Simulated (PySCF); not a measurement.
**CH7GeNOSi: core binding energies at several levels of theory**

How much do the core binding energies of CH7GeNOSi (`O=CN[SiH2][GeH3]`) depend on the level of theory, and what does each level cost?

Programs: PySCF 2.14.0, with density-fitted response routines of our own. Each step states its level of theory. These are calculated values for one molecule in the gas phase, unless marked as measured. Atoms count from 0, in the outputs and in this text.

## 1. Starting geometry

12 atoms, charge 0, multiplicity 1; geometry from: GFN2-xTB. The atoms were then displaced at random by about 0.01 Å, so the start is not that level's minimum.

Bonds of the start (Å): O0–C1 1.22, C1–N2 1.34, N2–Si3 1.82, Si3–Ge4 2.29, C1–H5 1.11, N2–H6 0.98, Si3–H7 1.47, Si3–H8 1.47, Ge4–H9 1.51, Ge4–H10 1.49, Ge4–H11 1.52.

## 2. Geometry optimisation at PBE0-D3(BJ)/def2-SVP

What the job is given:

```
{"job": {"xc": "PBE0", "basis": "def2-SVP", "d3": "d3bj", "grid": 1, "shake": 0.01, "kind": "geom"}, "charge": 0, "multiplicity": 1}
O     -0.771180     1.358950     0.840580
C     -1.654990     0.651720     0.391140
N     -1.433680    -0.470980    -0.298640
Si     0.262630    -1.027480    -0.632500
Ge     1.683510     0.505940     0.302800
H     -2.724500     0.894890     0.532600
H     -2.208040    -0.988930    -0.602660
H      0.252390    -1.138840    -2.097500
H      0.231060    -2.377910    -0.041100
H      1.643170     0.628880     1.807800
H      1.643340     1.882180    -0.256910
H      3.115980     0.053320     0.045380
```

Command:

```bash
$ OMP_NUM_THREADS=1 python probes_run.py task.json out
```

The driver reads the jobs from task.json and runs them one after another.

Standard output:

```text
step   0  E = -2537.75915656  max force = 0.037960
step   1  E = -2537.76973887  max force = 0.006465
step   2  E = -2537.76865821  max force = 0.008790
step   3  E = -2537.76973293  max force = 0.004954
step   4  E = -2537.77005813  max force = 0.006515
step   5  E = -2537.77013917  max force = 0.002811
step   6  E = -2537.77020419  max force = 0.000404
step   7  E = -2537.77020523  max force = 0.000494
step   8  E = -2537.77020704  max force = 0.000271
optimisation converged
```

Wall time 1.8 min (1 thread of Arm Neoverse N1, shared host); peak memory 0.53 GiB.

Relaxation path: (the energy doesn't fall at every step)

| step | energy from step 0 (eV) | largest force component (eV/Å) |
| --- | --- | --- |
| 0 | 0.0000 | 1.9520 |
| 1 | -0.2880 | 0.3324 |
| 2 | -0.2586 | 0.4520 |
| 3 | -0.2878 | 0.2547 |
| 4 | -0.2966 | 0.3350 |
| 5 | -0.2989 | 0.1445 |
| 6 | -0.3006 | 0.0208 |
| 7 | -0.3006 | 0.0254 |
| 8 | -0.3007 | 0.0139 |

Distances of close pairs at the start and the end, largest changes first:

| bond | before (Å) | after (Å) | change (Å) |
| --- | --- | --- | --- |
| Si3–Ge4 | 2.290 | 2.376 | +0.086 |
| Ge4–H10 | 1.486 | 1.533 | +0.046 |
| N2–H6 | 0.980 | 1.015 | +0.035 |
| N2–Si3 | 1.816 | 1.785 | -0.031 |
| Si3–H7 | 1.469 | 1.496 | +0.027 |
| C1–N2 | 1.336 | 1.362 | +0.026 |
| Ge4–H11 | 1.524 | 1.550 | +0.025 |
| Ge4–H9 | 1.511 | 1.534 | +0.023 |

The final coordinates are the input of the step that follows.

| at the end point | value |
| --- | --- |
| rotational constants (GHz, main isotopes) | 3.853, 1.599, 1.162 |
| dipole moment (D) | 3.21 |

## 3. X-ray photoelectron lines: SCAN, X2C

What the job is given:

```
{"job": {"kind": "xps"}, "charge": 0, "multiplicity": 1}
O     -0.970832     1.489443     0.846275
C     -1.769034     0.695771     0.403089
N     -1.449216    -0.447658    -0.264018
Si     0.214919    -1.000907    -0.598731
Ge     1.811003     0.508038     0.306875
H     -2.869576     0.848799     0.511873
H     -2.242817    -1.000022    -0.573197
H      0.355236    -1.140180    -2.081789
H      0.354324    -2.371755    -0.015918
H      1.698943     0.576105     1.834917
H      1.707635     1.897142    -0.332194
H      3.199359    -0.082867    -0.045729
```

Method: delta-SCF UKS SCAN, pcX-2 on the ionised atom, pcseg-1 elsewhere, spin-free X2C.

Standard output:

```text
ground state, core basis on atom 0 (O), 153 functions
  cycle   1  E = -2556.19719384  |g| = 8.86e-01
  cycle   2  E = -2554.82950672  |g| = 2.53e+00
  cycle   3  E = -2556.31477616  |g| = 3.48e-01
  cycle   4  E = -2556.33298867  |g| = 2.29e-01
  cycle   5  E = -2556.34464675  |g| = 2.25e-02
  cycle   6  E = -2556.34478979  |g| = 1.04e-02
  cycle   7  E = -2556.34483677  |g| = 2.29e-03
  cycle   8  E = -2556.34483667  |g| = 7.83e-04
  cycle   9  E = -2556.34483806  |g| = 1.58e-04
  E(ground) = -2556.51506716 Eh
hole in O 1s of atom 0
  cycle   1  E = -2535.75917480  |g| = 2.22e+00
  cycle   2  E = -2535.04687856  |g| = 2.30e+00
  cycle   3  E = -2536.38011616  |g| = 6.77e-01
  cycle   4  E = -2536.38694586  |g| = 6.44e-01
  cycle   5  E = -2536.59415275  |g| = 6.98e-02
  cycle   6  E = -2536.59622706  |g| = 2.29e-02
  cycle   7  E = -2536.59663412  |g| = 4.95e-03
  cycle   8  E = -2536.59664989  |g| = 2.08e-03
  cycle   9  E = -2536.59665825  |g| = 1.11e-03
  cycle  10  E = -2536.59666034  |g| = 5.77e-04
  cycle  11  E = -2536.59665866  |g| = 3.41e-04
  E(ion) = -2536.76809883 Eh   <S^2> = 0.7658   hole on atom = 1.000   binding energy = 537.342 eV
ground state, core basis on atom 1 (C), 153 functions
  cycle   1  E = -2556.32027513  |g| = 8.72e-02
  cycle   2  E = -2556.31514796  |g| = 1.73e-01
  cycle   3  E = -2556.32094873  |g| = 2.92e-02
  cycle   4  E = -2556.32111177  |g| = 9.66e-03
  cycle   5  E = -2556.32112996  |g| = 1.19e-03
  cycle   6  E = -2556.32112909  |g| = 2.04e-04
  E(ground) = -2556.49377490 Eh
hole in C 1s of atom 1
  cycle   1  E = -2544.96565704  |g| = 1.50e+00
  cycle   2  E = -2542.54454097  |g| = 2.34e+00
  cycle   3  E = -2545.27978739  |g| = 5.93e-01
  cycle   4  E = -2545.47015209  |g| = 3.36e-01
  cycle   5  E = -2545.47726480  |g| = 3.10e-01
  cycle   6  E = -2545.49048207  |g| = 2.38e-01
  cycle   7  E = -2545.51781614  |g| = 1.84e-02
  cycle   8  E = -2545.51797488  |g| = 7.45e-03
  cycle   9  E = -2545.51801189  |g| = 1.94e-03
  cycle  10  E = -2545.51801885  |g| = 1.12e-03
  cycle  11  E = -2545.51802154  |g| = 8.40e-04
  cycle  12  E = -2545.51802363  |g| = 3.90e-04
  E(ion) = -2545.68900180 Eh   <S^2> = 0.7797   hole on atom = 1.000   binding energy = 294.013 eV
ground state, core basis on atom 2 (N), 153 functions
  cycle   1  E = -2556.33071198  |g| = 7.54e-02
  cycle   2  E = -2556.33045223  |g| = 4.43e-02
  cycle   3  E = -2556.33011232  |g| = 6.04e-02
  cycle   4  E = -2556.33079538  |g| = 1.34e-02
  cycle   5  E = -2556.33083366  |g| = 1.37e-03
  cycle   6  E = -2556.33083125  |g| = 2.79e-04
  E(ground) = -2556.50174751 Eh
hole in N 1s of atom 2
  cycle   1  E = -2540.71323299  |g| = 1.87e+00
  cycle   2  E = -2538.79274991  |g| = 2.66e+00
  cycle   3  E = -2541.08767219  |g| = 8.58e-01
  cycle   4  E = -2541.17946599  |g| = 7.82e-01
  cycle   5  E = -2541.41642772  |g| = 1.33e-01
  cycle   6  E = -2541.42585243  |g| = 3.66e-02
  cycle   7  E = -2541.42670027  |g| = 7.18e-03
  cycle   8  E = -2541.42672996  |g| = 2.14e-03
  cycle   9  E = -2541.42673570  |g| = 1.10e-03
  cycle  10  E = -2541.42673354  |g| = 2.84e-04
  E(ion) = -2541.59593075 Eh   <S^2> = 0.7658   hole on atom = 1.000   binding energy = 405.608 eV
ground state, core basis on atom 3 (Si), 164 functions
  cycle   1  E = -2556.41236042  |g| = 2.88e-01
  cycle   2  E = -2556.41242433  |g| = 3.80e-02
  cycle   3  E = -2556.41241451  |g| = 2.84e-02
  cycle   4  E = -2556.41254520  |g| = 5.85e-03
  cycle   5  E = -2556.41255464  |g| = 2.70e-03
  cycle   6  E = -2556.41255484  |g| = 3.02e-04
  E(ground) = -2556.54379110 Eh
hole in Si 1s of atom 3
  cycle   1  E = -2487.46273541  |g| = 4.35e+00
  cycle   2  E = -2486.16324646  |g| = 2.62e+00
  cycle   3  E = -2485.85379630  |g| = 2.04e+00
  cycle   4  E = -2488.41814049  |g| = 4.96e-01
  cycle   5  E = -2488.43404464  |g| = 4.48e-01
  cycle   6  E = -2488.52570937  |g| = 1.13e-01
  cycle   7  E = -2488.53130238  |g| = 4.14e-02
  cycle   8  E = -2488.53185800  |g| = 1.71e-02
  cycle   9  E = -2488.53197938  |g| = 4.46e-03
  cycle  10  E = -2488.53199153  |g| = 7.55e-04
  cycle  11  E = -2488.53199180  |g| = 1.96e-04
  E(ion) = -2488.67081232 Eh   <S^2> = 0.7523   hole on atom = 1.000   binding energy = 1846.918 eV
hole in Si 2p of atom 3
  cycle   1  E = -2552.12210740  |g| = 1.24e+00
  cycle   2  E = -2551.10835609  |g| = 1.65e+00
  cycle   3  E = -2552.08174524  |g| = 8.64e-01
  cycle   4  E = -2552.42426126  |g| = 2.66e-01
  cycle   5  E = -2552.43852318  |g| = 1.90e-01
  cycle   6  E = -2552.45580928  |g| = 2.80e-02
  cycle   7  E = -2552.45620864  |g| = 7.37e-03
  cycle   8  E = -2552.45624108  |g| = 2.12e-03
  cycle   9  E = -2552.45624312  |g| = 1.02e-03
  cycle  10  E = -2552.45624379  |g| = 3.70e-04
  E(ion) = -2552.59836802 Eh   <S^2> = 0.7519   hole on atom = 1.002   binding energy = 107.360 eV
  2p3/2 = 107.123 eV   2p1/2 = 107.747 eV
```

Wall time 59 s (1 thread of Arm Neoverse N1, shared host); peak memory 0.54 GiB.

Binding energies by hole, beside the orbital energy of the ground state; the difference holds orbital relaxation and, for a density functional, its self-interaction error:

| hole | stands for | environment | ΔSCF (eV; 2p as the shell's mean) | −ε (eV) | ⟨S²⟩ |
| --- | --- | --- | --- | --- | --- |
| O1s on O0 | O0 | amide-type carbonyl oxygen | 537.34 | 516.1 | 0.766 |
| C1s on C1 | C1 | amide carbonyl carbon | 294.01 | 276.6 | 0.780 |
| N1s on N2 | N2 | amide-type nitrogen | 405.61 | 386.8 | 0.766 |
| Si1s on Si3 | Si3 | silicon bonded to Ge, N, 2 H | 1846.92 | 1794.0 | 0.752 |
| Si2p on Si3 | Si3 | silicon bonded to Ge, N, 2 H | 107.33 | 96.8 | 0.752 |

With the spin-orbit splitting: Si3 2p3/2 107.12, 2p1/2 107.75 eV. The table gives each 2p level as the mean over the whole 2p shell (two parts 2p3/2, one part 2p1/2), which differs a little from the single hole in the log.

## 4. Core-electron binding energies: B3LYP, X2C

The job, as its differences from that of step 3:

```diff
@@ -1,2 +1,2 @@
-{"job": {"kind": "xps"}, "charge": 0, "multiplicity": 1}
+{"job": {"kind": "xps", "xc": "B3LYP"}, "charge": 0, "multiplicity": 1}
 O     -0.970832     1.489443     0.846275
```

With the program's defaults for keys left out, this is: delta-SCF UKS B3LYP, pcX-2 on the ionised atom, pcseg-1 elsewhere, spin-free X2C.

Standard output:

```text
ground state, core basis on atom 0 (O), 153 functions
  cycle   1  E = -2556.37974227  |g| = 8.88e-01
  cycle   2  E = -2555.51419874  |g| = 2.19e+00
  cycle   3  E = -2556.51745051  |g| = 2.35e-01
  cycle   4  E = -2556.52448404  |g| = 1.63e-01
  cycle   5  E = -2556.53000121  |g| = 1.59e-02
  cycle   6  E = -2556.53006302  |g| = 5.45e-03
  cycle   7  E = -2556.53007174  |g| = 9.37e-04
  cycle   8  E = -2556.53007096  |g| = 2.35e-04
  E(ground) = -2556.53386152 Eh
hole in O 1s of atom 0
  cycle   1  E = -2535.95761033  |g| = 2.24e+00
  cycle   2  E = -2535.43340603  |g| = 2.25e+00
  cycle   3  E = -2536.65494469  |g| = 5.64e-01
  cycle   4  E = -2536.66916971  |g| = 5.11e-01
  cycle   5  E = -2536.78892458  |g| = 4.74e-02
  cycle   6  E = -2536.78971712  |g| = 1.48e-02
  cycle   7  E = -2536.78981204  |g| = 3.06e-03
  cycle   8  E = -2536.78981800  |g| = 8.07e-04
  cycle   9  E = -2536.78981932  |g| = 3.25e-04
  E(ion) = -2536.79352463 Eh   <S^2> = 0.7581   hole on atom = 1.000   binding energy = 537.162 eV
ground state, core basis on atom 1 (C), 153 functions
  cycle   1  E = -2556.50680508  |g| = 6.54e-02
  cycle   2  E = -2556.50513380  |g| = 1.07e-01
  cycle   3  E = -2556.50720222  |g| = 2.09e-02
  cycle   4  E = -2556.50726841  |g| = 1.00e-02
  cycle   5  E = -2556.50728816  |g| = 1.08e-03
  cycle   6  E = -2556.50728964  |g| = 9.92e-05
  E(ground) = -2556.51113086 Eh
hole in C 1s of atom 1
  cycle   1  E = -2545.15380126  |g| = 1.51e+00
  cycle   2  E = -2542.96590091  |g| = 2.25e+00
  cycle   3  E = -2545.48594446  |g| = 5.60e-01
  cycle   4  E = -2545.66452119  |g| = 2.88e-01
  cycle   5  E = -2545.66954732  |g| = 2.60e-01
  cycle   6  E = -2545.68813122  |g| = 1.39e-01
  cycle   7  E = -2545.69665896  |g| = 1.10e-02
  cycle   8  E = -2545.69671850  |g| = 3.67e-03
  cycle   9  E = -2545.69673031  |g| = 1.07e-03
  cycle  10  E = -2545.69673173  |g| = 6.15e-04
  cycle  11  E = -2545.69673223  |g| = 2.19e-04
  E(ion) = -2545.70055105 Eh   <S^2> = 0.7648   hole on atom = 1.000   binding energy = 294.171 eV
ground state, core basis on atom 2 (N), 153 functions
  cycle   1  E = -2556.51526803  |g| = 5.47e-02
  cycle   2  E = -2556.51507384  |g| = 3.74e-02
  cycle   3  E = -2556.51511294  |g| = 3.51e-02
  cycle   4  E = -2556.51534774  |g| = 8.57e-03
  cycle   5  E = -2556.51536141  |g| = 3.70e-04
  E(ground) = -2556.51917968 Eh
hole in N 1s of atom 2
  cycle   1  E = -2540.90789651  |g| = 1.88e+00
  cycle   2  E = -2539.96939087  |g| = 2.30e+00
  cycle   3  E = -2541.43513049  |g| = 6.79e-01
  cycle   4  E = -2541.49614479  |g| = 5.58e-01
  cycle   5  E = -2541.61280737  |g| = 5.56e-02
  cycle   6  E = -2541.61404094  |g| = 1.19e-02
  cycle   7  E = -2541.61411656  |g| = 2.60e-03
  cycle   8  E = -2541.61412171  |g| = 6.61e-04
  cycle   9  E = -2541.61412088  |g| = 2.85e-04
  E(ion) = -2541.61787952 Eh   <S^2> = 0.7591   hole on atom = 1.000   binding energy = 405.485 eV
ground state, core basis on atom 3 (Si), 164 functions
  cycle   1  E = -2556.57096057  |g| = 1.66e-01
  cycle   2  E = -2556.57092939  |g| = 4.78e-02
  cycle   3  E = -2556.57070548  |g| = 5.23e-02
  cycle   4  E = -2556.57117484  |g| = 1.84e-02
  cycle   5  E = -2556.57123718  |g| = 3.24e-03
  cycle   6  E = -2556.57123994  |g| = 4.84e-04
  E(ground) = -2556.57498114 Eh
hole in Si 1s of atom 3
  cycle   1  E = -2487.65869593  |g| = 4.39e+00
  cycle   2  E = -2487.55008733  |g| = 2.22e+00
  cycle   3  E = -2488.11562825  |g| = 1.06e+00
  cycle   4  E = -2488.58947059  |g| = 6.15e-01
  cycle   5  E = -2488.71222232  |g| = 2.85e-01
  cycle   6  E = -2488.74744304  |g| = 4.31e-02
  cycle   7  E = -2488.74818557  |g| = 1.84e-02
  cycle   8  E = -2488.74834079  |g| = 4.04e-03
  cycle   9  E = -2488.74834658  |g| = 1.21e-03
  cycle  10  E = -2488.74834707  |g| = 2.06e-04
  E(ion) = -2488.75209120 Eh   <S^2> = 0.7518   hole on atom = 1.000   binding energy = 1845.555 eV
hole in Si 2p of atom 3
  cycle   1  E = -2552.28828565  |g| = 1.23e+00
  cycle   2  E = -2552.09241871  |g| = 1.16e+00
  cycle   3  E = -2552.56121509  |g| = 3.54e-01
  cycle   4  E = -2552.61035645  |g| = 2.09e-01
  cycle   5  E = -2552.62447786  |g| = 7.66e-02
  cycle   6  E = -2552.62714701  |g| = 1.37e-02
  cycle   7  E = -2552.62724172  |g| = 2.86e-03
  cycle   8  E = -2552.62724606  |g| = 1.46e-03
  cycle   9  E = -2552.62724616  |g| = 2.47e-04
  E(ion) = -2552.63097831 Eh   <S^2> = 0.7521   hole on atom = 1.002   binding energy = 107.322 eV
  2p3/2 = 107.084 eV   2p1/2 = 107.703 eV
```

It took 90 s on 1 thread of Arm Neoverse N1, shared host; peak memory 0.72 GiB.

The holes in one table. −ε is the ground-state orbital energy:

| hole | stands for | environment | ΔSCF (eV; 2p as the shell's mean) | −ε (eV) | ⟨S²⟩ |
| --- | --- | --- | --- | --- | --- |
| O1s on O0 | O0 | amide-type carbonyl oxygen | 537.16 | 520.4 | 0.758 |
| C1s on C1 | C1 | amide carbonyl carbon | 294.17 | 280.0 | 0.765 |
| N1s on N2 | N2 | amide-type nitrogen | 405.49 | 390.6 | 0.759 |
| Si1s on Si3 | Si3 | silicon bonded to Ge, N, 2 H | 1845.55 | 1803.6 | 0.752 |
| Si2p on Si3 | Si3 | silicon bonded to Ge, N, 2 H | 107.29 | 99.4 | 0.752 |

With the spin-orbit splitting: Si3 2p3/2 107.08, 2p1/2 107.70 eV. The table gives each 2p level as the mean over the whole 2p shell (two parts 2p3/2, one part 2p1/2), which differs a little from the single hole in the log.

## 5. Core holes by ΔSCF: PBE0, X2C

The job, as its differences from that of step 4:

```diff
@@ -1,2 +1,2 @@
-{"job": {"kind": "xps", "xc": "B3LYP"}, "charge": 0, "multiplicity": 1}
+{"job": {"kind": "xps", "xc": "PBE0"}, "charge": 0, "multiplicity": 1}
 O     -0.970832     1.489443     0.846275
```

Method: delta-SCF UKS PBE0, pcX-2 on the ionised atom, pcseg-1 elsewhere, spin-free X2C.

Standard output:

```text
ground state, core basis on atom 0 (O), 153 functions
  cycle   1  E = -2555.73793934  |g| = 8.26e-01
  cycle   2  E = -2555.12966181  |g| = 1.90e+00
  cycle   3  E = -2555.86530074  |g| = 1.69e-01
  cycle   4  E = -2555.86884644  |g| = 1.17e-01
  cycle   5  E = -2555.87167755  |g| = 1.06e-02
  cycle   6  E = -2555.87170451  |g| = 3.73e-03
  cycle   7  E = -2555.87170952  |g| = 8.14e-04
  cycle   8  E = -2555.87171024  |g| = 2.21e-04
  E(ground) = -2555.87482415 Eh
hole in O 1s of atom 0
  cycle   1  E = -2535.31543525  |g| = 2.23e+00
  cycle   2  E = -2534.93893246  |g| = 2.13e+00
  cycle   3  E = -2536.03977702  |g| = 5.14e-01
  cycle   4  E = -2536.06357800  |g| = 4.35e-01
  cycle   5  E = -2536.14975870  |g| = 4.26e-02
  cycle   6  E = -2536.15037683  |g| = 1.25e-02
  cycle   7  E = -2536.15044522  |g| = 2.71e-03
  cycle   8  E = -2536.15045160  |g| = 8.09e-04
  cycle   9  E = -2536.15045176  |g| = 3.58e-04
  E(ion) = -2536.15351643 Eh   <S^2> = 0.7596   hole on atom = 1.000   binding energy = 536.644 eV
ground state, core basis on atom 1 (C), 153 functions
  cycle   1  E = -2555.84837433  |g| = 8.12e-02
  cycle   2  E = -2555.84656456  |g| = 1.14e-01
  cycle   3  E = -2555.84883391  |g| = 2.78e-02
  cycle   4  E = -2555.84897014  |g| = 9.41e-03
  cycle   5  E = -2555.84898991  |g| = 7.01e-04
  cycle   6  E = -2555.84898962  |g| = 1.10e-04
  E(ground) = -2555.85213447 Eh
hole in C 1s of atom 1
  cycle   1  E = -2544.51803270  |g| = 1.51e+00
  cycle   2  E = -2542.49195538  |g| = 2.14e+00
  cycle   3  E = -2544.84487698  |g| = 5.64e-01
  cycle   4  E = -2545.03364660  |g| = 2.56e-01
  cycle   5  E = -2545.03637598  |g| = 2.39e-01
  cycle   6  E = -2545.05351829  |g| = 1.15e-01
  cycle   7  E = -2545.05934702  |g| = 1.01e-02
  cycle   8  E = -2545.05940298  |g| = 3.67e-03
  cycle   9  E = -2545.05941925  |g| = 1.35e-03
  cycle  10  E = -2545.05942500  |g| = 8.29e-04
  cycle  11  E = -2545.05942612  |g| = 3.83e-04
  E(ion) = -2545.06254760 Eh   <S^2> = 0.7702   hole on atom = 1.000   binding energy = 293.600 eV
ground state, core basis on atom 2 (N), 153 functions
  cycle   1  E = -2555.85714390  |g| = 7.45e-02
  cycle   2  E = -2555.85698468  |g| = 3.60e-02
  cycle   3  E = -2555.85690054  |g| = 4.16e-02
  cycle   4  E = -2555.85724472  |g| = 7.91e-03
  cycle   5  E = -2555.85725704  |g| = 5.71e-04
  cycle   6  E = -2555.85725745  |g| = 1.07e-04
  E(ground) = -2555.86039171 Eh
hole in N 1s of atom 2
  cycle   1  E = -2540.26420153  |g| = 1.88e+00
  cycle   2  E = -2539.52752199  |g| = 2.15e+00
  cycle   3  E = -2540.82294078  |g| = 6.21e-01
  cycle   4  E = -2540.88282050  |g| = 4.85e-01
  cycle   5  E = -2540.97118255  |g| = 4.83e-02
  cycle   6  E = -2540.97210861  |g| = 9.31e-03
  cycle   7  E = -2540.97215583  |g| = 2.19e-03
  cycle   8  E = -2540.97215973  |g| = 7.03e-04
  cycle   9  E = -2540.97216134  |g| = 2.99e-04
  E(ion) = -2540.97522248 Eh   <S^2> = 0.7612   hole on atom = 1.000   binding energy = 405.046 eV
ground state, core basis on atom 3 (Si), 164 functions
  cycle   1  E = -2555.91206109  |g| = 2.10e-01
  cycle   2  E = -2555.91194616  |g| = 4.65e-02
  cycle   3  E = -2555.91150332  |g| = 6.33e-02
  cycle   4  E = -2555.91228024  |g| = 1.39e-02
  cycle   5  E = -2555.91231612  |g| = 2.75e-03
  cycle   6  E = -2555.91231860  |g| = 3.29e-04
  E(ground) = -2555.91535107 Eh
hole in Si 1s of atom 3
  cycle   1  E = -2487.03040459  |g| = 4.39e+00
  cycle   2  E = -2487.22774991  |g| = 2.01e+00
  cycle   3  E = -2487.77454841  |g| = 7.76e-01
  cycle   4  E = -2488.03597748  |g| = 4.39e-01
  cycle   5  E = -2488.10099334  |g| = 2.06e-01
  cycle   6  E = -2488.11917667  |g| = 2.23e-02
  cycle   7  E = -2488.11939457  |g| = 9.00e-03
  cycle   8  E = -2488.11944062  |g| = 9.69e-04
  cycle   9  E = -2488.11944107  |g| = 2.90e-04
  E(ion) = -2488.12247767 Eh   <S^2> = 0.7519   hole on atom = 1.000   binding energy = 1844.738 eV
hole in Si 2p of atom 3
  cycle   1  E = -2551.64202759  |g| = 1.22e+00
  cycle   2  E = -2551.56387914  |g| = 1.03e+00
  cycle   3  E = -2551.93790387  |g| = 2.77e-01
  cycle   4  E = -2551.96967604  |g| = 1.61e-01
  cycle   5  E = -2551.97807804  |g| = 6.10e-02
  cycle   6  E = -2551.97973595  |g| = 9.84e-03
  cycle   7  E = -2551.97978332  |g| = 2.00e-03
  cycle   8  E = -2551.97978609  |g| = 1.10e-03
  cycle   9  E = -2551.97978810  |g| = 2.31e-04
  E(ion) = -2551.98281036 Eh   <S^2> = 0.7526   hole on atom = 1.002   binding energy = 107.010 eV
  2p3/2 = 106.773 eV   2p1/2 = 107.390 eV
```

It took 87 s on 1 thread of Arm Neoverse N1, shared host; peak memory 0.68 GiB.

The holes in one table. −ε is the ground-state orbital energy:

| hole | stands for | environment | ΔSCF (eV; 2p as the shell's mean) | −ε (eV) | ⟨S²⟩ |
| --- | --- | --- | --- | --- | --- |
| O1s on O0 | O0 | amide-type carbonyl oxygen | 536.64 | 522.5 | 0.760 |
| C1s on C1 | C1 | amide carbonyl carbon | 293.60 | 281.4 | 0.770 |
| N1s on N2 | N2 | amide-type nitrogen | 405.05 | 392.4 | 0.761 |
| Si1s on Si3 | Si3 | silicon bonded to Ge, N, 2 H | 1844.74 | 1807.3 | 0.752 |
| Si2p on Si3 | Si3 | silicon bonded to Ge, N, 2 H | 106.98 | 100.2 | 0.753 |

With the spin-orbit splitting: Si3 2p3/2 106.77, 2p1/2 107.39 eV. The table gives each 2p level as the mean over the whole 2p shell (two parts 2p3/2, one part 2p1/2), which differs a little from the single hole in the log.

(Continued in part 2 of 3.)
